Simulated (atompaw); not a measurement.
**Pseudopotential generation for copper: PAW (atompaw), PBE**

Do these settings give a usable potential? It is generated, then checked for scattering, ghosts and hardness.

Method: atompaw 4.2.0.5, PBE, scalar-relativistic.

## Step 1: Starting point

The settings as typed:

```
element                 : copper (Cu, Z = 29)
type                    : PAW
frozen core             : [Ne]
valence charge          : 19
reference configuration : 3s2 3p6 3d10 4s1 4p0
partial waves           : 3s (bound): rc 1.10 bohr; 4s (bound): rc 1.15 bohr; 3p (bound): rc 1.15 bohr; 4p (bound, empty): rc 1.15 bohr; 3d (bound): rc 1.15 bohr; 3d channel at 0.6 Ry: rc 1.15 bohr
local potential         : ultrasoft scheme with l = 3 at -0.5 Ry, radius 1.10 bohr
core correction         : smooth core density matched at 0.90 bohr
augmentation charge     : sinc compensation charge, radius 0.95 bohr; PAW radius 1.15 bohr; waves and projectors: custom polynom vanderbiltortho
```

An earlier all-electron run gives the scale for the radii.

All-electron outer shells of the reference configuration (PBE, scalar-relativistic, ld1.x):

```json
{"shell": "2s", "level (eV)": "-1062.47", "outermost node (bohr)": "0.07", "outermost maximum (bohr)": "0.20"}
{"shell": "2p", "level (eV)": "-916.98", "outermost node (bohr)": "–", "outermost maximum (bohr)": "0.16"}
{"shell": "3s", "level (eV)": "-114.70", "outermost node (bohr)": "0.29", "outermost maximum (bohr)": "0.61"}
{"shell": "3p", "level (eV)": "-72.14", "outermost node (bohr)": "0.26", "outermost maximum (bohr)": "0.62"}
{"shell": "3d", "level (eV)": "-5.04", "outermost node (bohr)": "–", "outermost maximum (bohr)": "0.60"}
{"shell": "4s", "level (eV)": "-4.61", "outermost node (bohr)": "0.89", "outermost maximum (bohr)": "2.27"}
{"shell": "4p", "level (eV)": "-0.70", "outermost node (bohr)": "0.97", "outermost maximum (bohr)": "3.65"}
```

## Step 2: Generation

Contents of Cu.input:

```
Cu 29
GGA-PBE scalarrelativistic loggrid 1500 logderivrange -10 5 376
4 4 3 0 0 0
4 0 1
4 1 0
0 0 0
c
c
v
v
c
v
v
v
2
1.15 0.95 1.10 0.90
n
n
y
0.6
n
custom polynom vanderbiltortho sinc
3 -0.5 ultrasoft
1.10
1.15
1.15
1.15
1.15
1.15
PWSCFOUT
UPFDX 0.0125d0 UPFXMIN -7.d0 UPFZMESH 29.d0
END
```

Started as:

```console
$ atompaw < Cu.input > Cu.log
```

What the program wrote to the file Cu (summary file):

```text
 Completed calculations for Cu (AE)

 Exchange-correlation type: GGA, Perdew-Burke-Ernzerhof

 Radial integration grid is logarithmic 
 r0 =   2.8831811E-04 h =   8.3612251E-03   n =      1500 rmax =   8.0000000E+01

 Scalar relativistic calculation

 AEatom converged in  38 iterations
   nz     =  29.00
   delta  =       7.356348099159E-17

 All Electron Orbital energies:         
  n  l      occupancy      energy
  1  0      2.0000000E+00 -6.5054903E+02
  2  0      2.0000000E+00 -7.8090464E+01
  3  0      2.0000000E+00 -8.4306053E+00
  4  0      1.0000000E+00 -3.3883346E-01
  2  1      6.0000000E+00 -6.7396579E+01
  3  1      6.0000000E+00 -5.3024977E+00
  4  1      0.0000000E+00 -5.1232740E-02
  3  2      1.0000000E+01 -3.7034877E-01

 Total energy
   Total                    :    -3309.69835494030622

 ---
 Completed calculations for Cu (SC)

 Exchange-correlation type: GGA, Perdew-Burke-Ernzerhof

 Radial integration grid is logarithmic 
 r0 =   2.8831811E-04 h =   8.3612251E-03   n =      1500 rmax =   8.0000000E+01

 Scalar relativistic calculation

 SCatom converged in   1 iterations
   nz     =  29.00
   delta  =       6.677474238336E-17

 Valence Electron Orbital energies:         
  n  l      occupancy      energy
   3  0      2.0000000E+00 -8.4306053E+00
   4  0      1.0000000E+00 -3.3883346E-01
   3  1      6.0000000E+00 -5.3024977E+00
   4  1      0.0000000E+00 -5.1232740E-02
   3  2      1.0000000E+01 -3.7034877E-01

 Total energy
   Total                    :    -3309.69835494210110
   Valence                  :     -486.61144221567326

 PAW parameters: 
       lmax =            2
         rc =    1.1533135702163577     
        irc =          993
   rc_shape =   0.95149388145802449     
    rc_vloc =    1.1060801473847910     
    rc_core =   0.90492341555526423     
   Vloc: Non norm-conserving form with l= 3;e=  -5.0000E-01
   Projector type: polynomial pseudization + Vanderbilt ortho.
   Sinc^2 compensation charge shape zeroed at   9.5149E-01

 Number of basis functions     6
 No.   n  nodes  l      Energy         Cp coeff         Occ
  1    3    2    0   -0.8430605E+01  0.2981738E+01  0.2000000E+01
  2    4    3    0   -0.3388335E+00  0.4623316E+02  0.1000000E+01
  3    3    1    1   -0.5302498E+01 -0.1521123E+02  0.6000000E+01
  4    4    2    1   -0.5123274E-01 -0.1533670E+04  0.0000000E+00
  5    3    0    2   -0.3703488E+00 -0.2555138E+04  0.1000000E+02
  6  999    1    2    0.6000000E+00 -0.4946359E+03  0.0000000E+00

 Eigenvalues of overlap operator (in the basis of projectors):
    1        6.13369269E-01
    2        6.27093506E-01
    3        1.66321333E+00
    4        1.28962881E+02
    5        2.01133201E+04
    6        1.10493929E+05

 Orbital leakage outside PAW augmentation regions
   orb  is_core?  %out_of_sphere
   1 0    T           0.00
   2 0    T           0.00
   3 0    F           6.64
   4 0    F          97.24
   2 1    T           0.00
   3 1    F          10.28
   4 1    F          99.31
   3 2    F          31.77

 Summary of PAW energies
   Total valence energy     :   -486.61157807334337
   Smooth energy            :    208.48892804452885
   One center               :   -695.10050611787221
   Smooth kinetic           :    116.73373554239863
   Vloc energy              :     11.15810519320871
   Smooth exch-corr         :    -25.32040713509295
   One-center xc            :   -109.74682702530762
```

It took 5 s on 1 thread of AMD EPYC 9R45, shared host.

Partial waves on a coarse radial grid (AE all-electron, PS pseudo):

| r (bohr) | 3s AE | 3s PS |
| --- | --- | --- |
| 0.044 | 0.2961 | 0.1797 |
| 0.088 | -0.2644 | 0.3560 |
| 0.133 | -0.6451 | 0.5294 |
| 0.177 | -0.6894 | 0.6891 |
| 0.221 | -0.4972 | 0.8362 |
| 0.265 | -0.1824 | 0.9683 |
| 0.310 | 0.1753 | 1.0857 |
| 0.354 | 0.5040 | 1.1815 |
| 0.398 | 0.7831 | 1.2578 |
| 0.442 | 1.0013 | 1.3137 |
| 0.487 | 1.1608 | 1.3502 |
| 0.531 | 1.2598 | 1.3662 |
| 0.575 | 1.3111 | 1.3637 |
| 0.619 | 1.3236 | 1.3442 |
| 0.663 | 1.3060 | 1.3099 |
| 0.708 | 1.2649 | 1.2614 |
| 0.752 | 1.2089 | 1.2036 |
| 0.796 | 1.1423 | 1.1379 |
| 0.840 | 1.0698 | 1.0669 |
| 0.885 | 0.9926 | 0.9910 |
| 0.929 | 0.9166 | 0.9160 |
| 0.973 | 0.8420 | 0.8418 |
| 1.017 | 0.7700 | 0.7699 |
| 1.062 | 0.7000 | 0.7000 |
| 1.106 | 0.6356 | 0.6356 |
| 1.150 | 0.5754 | 0.5754 |

## Step 3: Scattering by logarithmic derivatives

Taken from the files of the generation run. The phase is arctan(r·u′/u) with u = r·R, unwrapped, with energies in Ry. A pole is an energy at which the radial function vanishes at the test radius. The pseudo phase is shifted by a multiple of π to meet the all-electron one at the reference energy. Levels narrower than the energy grid can be missing from the poles. The last column is the largest difference on the grid between −1 and +1 Ry.

| channel | radius (bohr) | reference (Ry) | poles AE | poles PS | window around the reference with phases within 0.05 rad (Ry) | largest difference near zero (rad) |
| --- | --- | --- | --- | --- | --- | --- |
| s | 1.15 | -0.34 | -6.50 | -6.50 | the whole range | 0.000 |
| p | 1.15 | -0.05 | -3.05 | -3.05 | the whole range | 0.000 |
| d | 1.15 | -0.37 | 2.29 | 2.29 | the whole range | 0.000 |

Phases (rad) along the scan:

| E (Ry) | s AE | s PS | p AE | p PS |
| --- | --- | --- | --- | --- |
| -10.00 | 0.311 | 0.311 | 1.145 | 1.145 |
| -9.52 | -0.277 | -0.277 | 1.109 | 1.108 |
| -9.04 | -0.829 | -0.829 | 1.061 | 1.060 |
| -8.56 | -1.151 | -1.151 | 0.995 | 0.995 |
| -8.08 | -1.329 | -1.329 | 0.900 | 0.899 |
| -7.60 | -1.436 | -1.436 | 0.751 | 0.751 |
| -7.12 | -1.507 | -1.507 | 0.501 | 0.500 |
| -6.64 | -1.558 | -1.558 | 0.077 | 0.076 |
| -6.16 | -1.597 | -1.598 | -0.477 | -0.477 |
| -5.68 | -1.629 | -1.629 | -0.915 | -0.915 |
| -5.20 | -1.655 | -1.655 | -1.175 | -1.175 |
| -4.72 | -1.677 | -1.677 | -1.331 | -1.331 |
| -4.24 | -1.697 | -1.697 | -1.430 | -1.430 |
| -3.76 | -1.715 | -1.715 | -1.499 | -1.499 |
| -3.28 | -1.732 | -1.732 | -1.550 | -1.550 |
| -2.80 | -1.748 | -1.748 | -1.591 | -1.591 |
| -2.32 | -1.763 | -1.763 | -1.623 | -1.623 |
| -1.84 | -1.778 | -1.778 | -1.651 | -1.651 |
| -1.36 | -1.793 | -1.793 | -1.675 | -1.675 |
| -0.88 | -1.808 | -1.808 | -1.696 | -1.696 |
| -0.40 | -1.824 | -1.824 | -1.716 | -1.716 |
| 0.08 | -1.840 | -1.840 | -1.735 | -1.735 |
| 0.56 | -1.857 | -1.857 | -1.753 | -1.753 |
| 1.04 | -1.875 | -1.875 | -1.770 | -1.770 |
| 1.52 | -1.895 | -1.895 | -1.788 | -1.788 |
| 2.00 | -1.916 | -1.916 | -1.806 | -1.806 |
| 2.48 | -1.939 | -1.939 | -1.824 | -1.824 |
| 2.96 | -1.964 | -1.965 | -1.843 | -1.843 |
| 3.44 | -1.993 | -1.993 | -1.863 | -1.863 |
| 3.92 | -2.025 | -2.026 | -1.884 | -1.885 |
| 4.40 | -2.061 | -2.063 | -1.908 | -1.908 |
| 4.88 | -2.104 | -2.106 | -1.933 | -1.934 |

## Step 4: Plane-wave convergence, by spherical Bessel functions

A separate test, outside the generator: the pseudo-atom's Hamiltonian at the reference potential is diagonalised in spherical Bessel functions j_l(qr) that vanish at 20 bohr, with q² up to the cutoff.

All-electron valence levels (Ry): 3s -8.4306, 4s -0.3388, 3p -5.3025, 4p -0.0512, 3d -0.3703. The lowest levels of each channel (Ry) by cutoff; the last column sums, over occupied levels, occupation times the distance from the level at 400 Ry. A positive value at high cutoff is not a bound level.

| cutoff (Ry) | s #1 | s #2 | p #1 | p #2 | d #1 | f #1 | Σ f·Δε (mRy) |
| --- | --- | --- | --- | --- | --- | --- | --- |
| 8 | -6.2340 | -0.2116 | -1.1905 | 0.0040 | 0.0628 | 0.1119 | 33524.2 |
| 18 | -8.0605 | -0.3146 | -3.4048 | -0.0246 | 0.0626 | 0.1119 | 16480.6 |
| 30 | -8.3908 | -0.3365 | -4.9166 | -0.0449 | 0.0621 | 0.1119 | 6722.0 |
| 50 | -8.4296 | -0.3387 | -5.2938 | -0.0510 | -0.2951 | 0.1119 | 807.1 |
| 70 | -8.4302 | -0.3388 | -5.2994 | -0.0511 | -0.3660 | 0.1119 | 63.0 |
| 110 | -8.4306 | -0.3388 | -5.3023 | -0.0511 | -0.3690 | 0.1119 | 14.8 |
| 120 | -8.4306 | -0.3388 | -5.3024 | -0.0511 | -0.3697 | 0.1119 | 7.4 |
| 160 | -8.4306 | -0.3388 | -5.3025 | -0.0511 | -0.3702 | 0.1119 | 2.1 |
| 200 | -8.4306 | -0.3388 | -5.3025 | -0.0511 | -0.3703 | 0.1119 | 0.5 |
| 260 | -8.4306 | -0.3388 | -5.3025 | -0.0511 | -0.3703 | 0.1119 | 0.2 |
| 400 | -8.4306 | -0.3388 | -5.3025 | -0.0511 | -0.3704 | 0.1119 | 0.0 |

The sum stays within 10 mRy from 120 Ry and within 1 mRy from 200 Ry. The sum leaves out empty levels, which can need more. Ghost test: no level below the all-electron spectrum of its channel (s, p, d, f tested).

## Step 5: Results

```
                                                quantity                                       value
               cutoffs for 10 and 1 mRy, occupied levels                           120 Ry and 200 Ry
                                            bound ghosts                                  none found
largest phase difference near zero energy, channels read                                   0.000 rad
         lowest eigenvalue of the overlap (Bessel basis)                                   0.589 (s)
        share of valence orbitals outside the PAW sphere  3s 7 %, 4s 97 %, 3p 10 %, 4p 99 %, 3d 32 %
                                                UPF file                                     written
```

What this shows: By its cutoff, 120 Ry for the looser tolerance, it is hard. It is free of bound ghosts as far as tested. Near zero energy the phases of the channels with partial waves agree within 0.001 rad. These are tests on the free atom; a crystal test is still owed.
